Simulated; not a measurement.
# NbSnP3: one candidate structure, part 2 of 2

Where does NbSnP3 go from the start given, BaTiO3 type (P4/mmm, No. 123)?

DFT PBE, scalar-relativistic, plane waves, PAW. The steps go on from the part before.

## (4) Relaxing cell and atoms (candidate A)

Input file input.yaml:

```yaml
crystal:
  lattice:
    - [4.8593780477, 0.0, 0.0]
    - [0.0, 4.8593780477, 0.0]
    - [0.0, 0.0, 4.8593780477]
  atoms:
    - { symbol: Nb, position: [0.0, 0.0, 0.0] }
    - { symbol: Sn, position: [0.5, 0.5, 0.5] }
    - { symbol: P, position: [0.5, 0.5, 0.0] }
    - { symbol: P, position: [0.5, 0.0, 0.5] }
    - { symbol: P, position: [0.0, 0.5, 0.5] }
basis:
  ecutwfc: 420
kpoints:
  mp_grid: { grid: [8, 8, 8] }
hamiltonian:
  xc: pbe
scf:
  occupations: { method: gaussian, width: 0.1 }
output:
  forces: true
  stress: true
  eigenvalues: true
relax:
  adjacent_minimum: "off"
  f_tol: 0.01
  max_steps: 80
  cell: { stress_tol: 0.05 }
```

Launch:

```sh
$ dft run input.yaml --threads 1 --pin off --max-ram 2560MiB --backend cpu --events-out ev --progress --plain --runs-dir out
```

The log of the run, cut to the lines that bear on the results:

```text
Warning: RAYON_NUM_THREADS=1 ignored (pool sized by the plan → 1); use --threads N
[...]
Pseudopotentials: kind: paw
Pseudopotential: Nb, paw, valence charge 13, recommended cutoff 420 eV (normal), Nb.paw
Pseudopotential: Sn, paw, valence charge 14, recommended cutoff 420 eV (normal), Sn.paw
Pseudopotential: P, paw, valence charge 5, recommended cutoff 420 eV (normal), P.paw
Functional definition: PBE
[...]
Crystal: 5 atoms, lattice volume = 114.747 Å³
Basis set: ecut = 420 eV, 2205 PW (Γ), exchange–correlation on 72×72×72 points (8 copies of the dense FFT grid, shifted against one another)
Bands: 26, of which v1, the nominal top of the filled ones, is band 21 counted from 1 (20 counted from 0)
Symmetry: 48 space group operations
Space group: Pm-3m (ITA 221), of the structure as read, at distance tolerance 4.9e-5 Å
k-points: 35 of 512
[...]
--- Stress (GPa, compression-positive) ---
       -0.031693      -0.000000       0.000000
       -0.000000      -0.031693       0.000000
        0.000000       0.000000      -0.031693
  P = ⅓ Tr σ = -0.0317 GPa (-0.317 kbar)
--- Band table (eV; the first three rows and the last of 35) ---
[...]
--- Relaxed structure (2 steps of the walk, 2 accepted, 1 SCFs on fresh bases) ---
  F+E_penalty+E_count = -12836.21556552 eV   max|allowed force component| = 3.287e-30 eV/Å   (the final SCF, on the basis selected at the relaxed cell)
  cell:  # Å, volume = 115.9665 Å³
    - [4.876529890591414, 2.246918268451775e-34, 9.62964972193618e-35]
    - [2.246918268451775e-34, 4.876529890591414, 0.0]
    - [-1.6049416203226964e-34, 0.0, 4.876529890591414]
  atoms:
    - { symbol: Nb, position: [6.903889436704156e-36, -2.4564364377453323e-36, 6.399120131941622e-37] }
    - { symbol: Sn, position: [0.5, 0.5, 0.5] }
    - { symbol: P, position: [0.5, 0.5, -1.8578090705637002e-37] }
    - { symbol: P, position: [0.5, 1.878451393569954e-36, 0.5] }
    - { symbol: P, position: [-6.305584605819537e-37, 0.5, 0.5] }
```

Wall time 23 s (1 thread of Arm Neoverse V2, shared host); peak memory 0.44 GiB.

Step by step:

```csv
step,E - E(step 1) (eV/cell),largest force component (eV/Å),pressure (GPa),volume (Å³)
1,0.0000,0.0000,0.74,114.75
2,-0.0023,0.0000,-0.03,115.97
3,-0.0027,0.0000,-0.03,115.97
```

Step 1 is the start. Step 3 repeats the geometry before it on a plane-wave basis chosen anew for that cell, so its energy need not be comparable with the rows above.

|  | before | after | change |
| --- | --- | --- | --- |
| a (Å) | 4.859 | 4.877 | +0.4 % |
| b (Å) | 4.859 | 4.877 | +0.4 % |
| c (Å) | 4.859 | 4.877 | +0.4 % |
| volume (Å³/atom) | 22.95 | 23.19 | +1.1 % |
| shortest distance (Å) | 2.430 | 2.438 | +0.4 % |
| space group (0.01 Å) | Pm-3m | Pm-3m | same |

The run keeps the 48 symmetry operations of the start, so it could not have lowered the symmetry.

## (5) Changed: xc r2scan, dispersion d3bjatm, ecutwfc left out

Input file input.yaml:

```yaml
crystal:
  lattice:
    - [4.8765298906, 0.0, 0.0]
    - [0.0, 4.8765298906, 0.0]
    - [0.0, 0.0, 4.8765298906]
  atoms:
    - { symbol: Nb, position: [0.0, 0.0, 0.0] }
    - { symbol: Sn, position: [0.5, 0.5, 0.5] }
    - { symbol: P, position: [0.5, 0.5, 0.0] }
    - { symbol: P, position: [0.5, 0.0, 0.5] }
    - { symbol: P, position: [0.0, 0.5, 0.5] }
kpoints:
  mp_grid: { grid: [8, 8, 8] }
hamiltonian:
  xc: r2scan
  dispersion: d3bjatm
scf:
  occupations: { method: gaussian, width: 0.1 }
output:
  forces: true
  eigenvalues: true
  stress: true
```

Launch:

```sh
$ dft run input.yaml --threads 1 --pin off --max-ram 2560MiB --backend cpu --events-out ev --progress --plain --runs-dir out
```

The log of the run, cut to the lines that bear on the results:

```text
Warning: RAYON_NUM_THREADS=1 ignored (pool sized by the plan → 1); use --threads N
[...]
Pseudopotentials: kind: paw
Pseudopotential: Nb, paw, valence charge 13, recommended cutoff 500 eV (meta_gga), Nb.paw
Pseudopotential: Sn, paw, valence charge 14, recommended cutoff 500 eV (meta_gga), Sn.paw
Pseudopotential: P, paw, valence charge 5, recommended cutoff 500 eV (meta_gga), P.paw
Functional definition: r2SCAN
[...]
Crystal: 5 atoms, lattice volume = 115.967 Å³
Basis set: ecut = 500 eV, 2945 PW (Γ), exchange–correlation on 144×144×144 points (64 copies of the dense FFT grid, shifted against one another)
Bands: 26, of which v1, the nominal top of the filled ones, is band 21 counted from 1 (20 counted from 0)
Symmetry: 48 space group operations
Space group: Pm-3m (ITA 221), of the structure as read, at distance tolerance 4.9e-5 Å
k-points: 35 of 512
[...]
SCF iter   1: F=—  HF=-12873.027999 eV  |F-HF|=—  |Δ(HF+E_count)|=         —  Δρ=2.83e-2  dr2=3.27e0  dr2_τ=1.87e-1  ethr=1.77e-3  ⟨swp⟩=7.7  Hψ=10485  notcnv=0
[...]
SCF iter  11: F=-12872.888169 eV  HF=-12872.888169 eV  |F-HF|=2.47e-10  |Δ(HF+E_count)|=   1.36e-8  Δρ=7.93e-7  dr2=4.78e-10  dr2_τ=2.38e-11  ethr=2.06e-10  ⟨swp⟩=3.8  Hψ=3596  notcnv=0
[...]
SCF converged after 11 iterations
Free energy (F): -12872.888169 eV
[...]
E sigma→0 (E₀):  -12872.868365 eV
Entropy (-TS):   -0.039606 eV (-7.921 meV/atom)
Fermi energy:    8.293983 eV
[...]
--- Forces (eV/Å), atoms counted from 1 ---
  atom   1  Nb    -0.00000000     0.00000000    -0.00000000
  atom   2  Sn     0.00000000     0.00000000     0.00000000
  atom   3  P     -0.00000000    -0.00000000     0.00000000
  atom   4  P     -0.00000000     0.00000000     0.00000000
  atom   5  P      0.00000000     0.00000000    -0.00000000
[...]
--- Stress (GPa, compression-positive) ---
       -2.075710      -0.000000       0.000000
        0.000000      -2.075710       0.000000
        0.000000       0.000000      -2.075710
  P = ⅓ Tr σ = -2.0757 GPa (-20.757 kbar)
--- Band table (eV; the first three rows and the last of 35) ---
[...]
```

It took 21 s on 1 thread of Arm Neoverse V2, shared host; peak memory 0.63 GiB.

```
    run     ending   energy change  pressure (GPa)  gap (eV)  force (eV/Å)  cycles  time
 step 4  converged               -             0.0      0.00          0.00       -  23 s
variant  converged  not comparable            -2.1      0.00          0.00      11  21 s
```

After a change of functional the difference of the totals has no physical meaning; the pressure goes from 0.0 to -2.1 GPa. The dispersion term and cutoff changed too.

## (6) What came out

What follows sums up all 2 parts. Changes of volume or cell count from the first structure of part 1.

Formation energies count from the elements, computed with the same settings in runs not shown here.

Rows marked E are candidates relaxed earlier by the same steps.

```
candidate                                   start  space group at the end  atoms  volume (Å³/atom)  energy above the lowest (meV/atom)  gap on the mesh (eV)  formation energy (eV/atom)
       E1  cubic perovskite type (Pm-3m, No. 221)                   Pm-3m      5             23.20                                 0.0                  0.00                      +1.465
        A           BaTiO3 type (P4/mmm, No. 123)                   Pm-3m      5             23.19                                 0.0                  0.00                      +1.465
```

In words: E1 and A end within 0.1 meV/atom of each other in the same space group, most likely the same structure. Other structures, not tried here, may lie lower. Candidate A ended in another space group than at the start: P4/mmm to Pm-3m. The lowest formation energy here, +1.47 eV/atom, is positive, so the elements lie lower than the structures tried; another structure of the compound can lie lower.
